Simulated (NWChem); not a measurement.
Species: C₄H₈O; SMILES C/C=C/OC

```xyz
13

C     -0.2483     2.4867    -0.0003
C      0.4583     1.1722    -0.0025
C     -0.1650    -0.0099     0.0033
O      0.4988    -1.1860     0.0038
C     -0.2930    -2.3394    -0.0033
H      0.0145     3.0923    -0.8846
H     -1.3421     2.3613     0.0033
H      0.0197     3.0920     0.8827
H      1.5539     1.1668    -0.0087
H     -1.2626    -0.0793     0.0093
H      0.3856    -3.2027    -0.0014
H     -0.9409    -2.4022     0.8906
H     -0.9310    -2.3982    -0.9044
```
Atoms are numbered in this order, from 1.

Results from NWChem. Pople sets run with spherical d functions. The geometry was optimised at PBE0/def2-SVP. Not confirmed as a minimum by frequencies.

For level PBE/6-31G*:

| Quantity | Value |
|---|---|
| highest occupied level (eV) | -4.57 |
| orbital gap (eV) | 5.01 |
| dipole (D) | 1.38 |

Task: Estimate the same quantities for level BHandHLYP/6-31G*.

Result: 
- highest occupied level (eV) = -6.92
- orbital gap (eV) = 9.54
- dipole (D) = 1.51
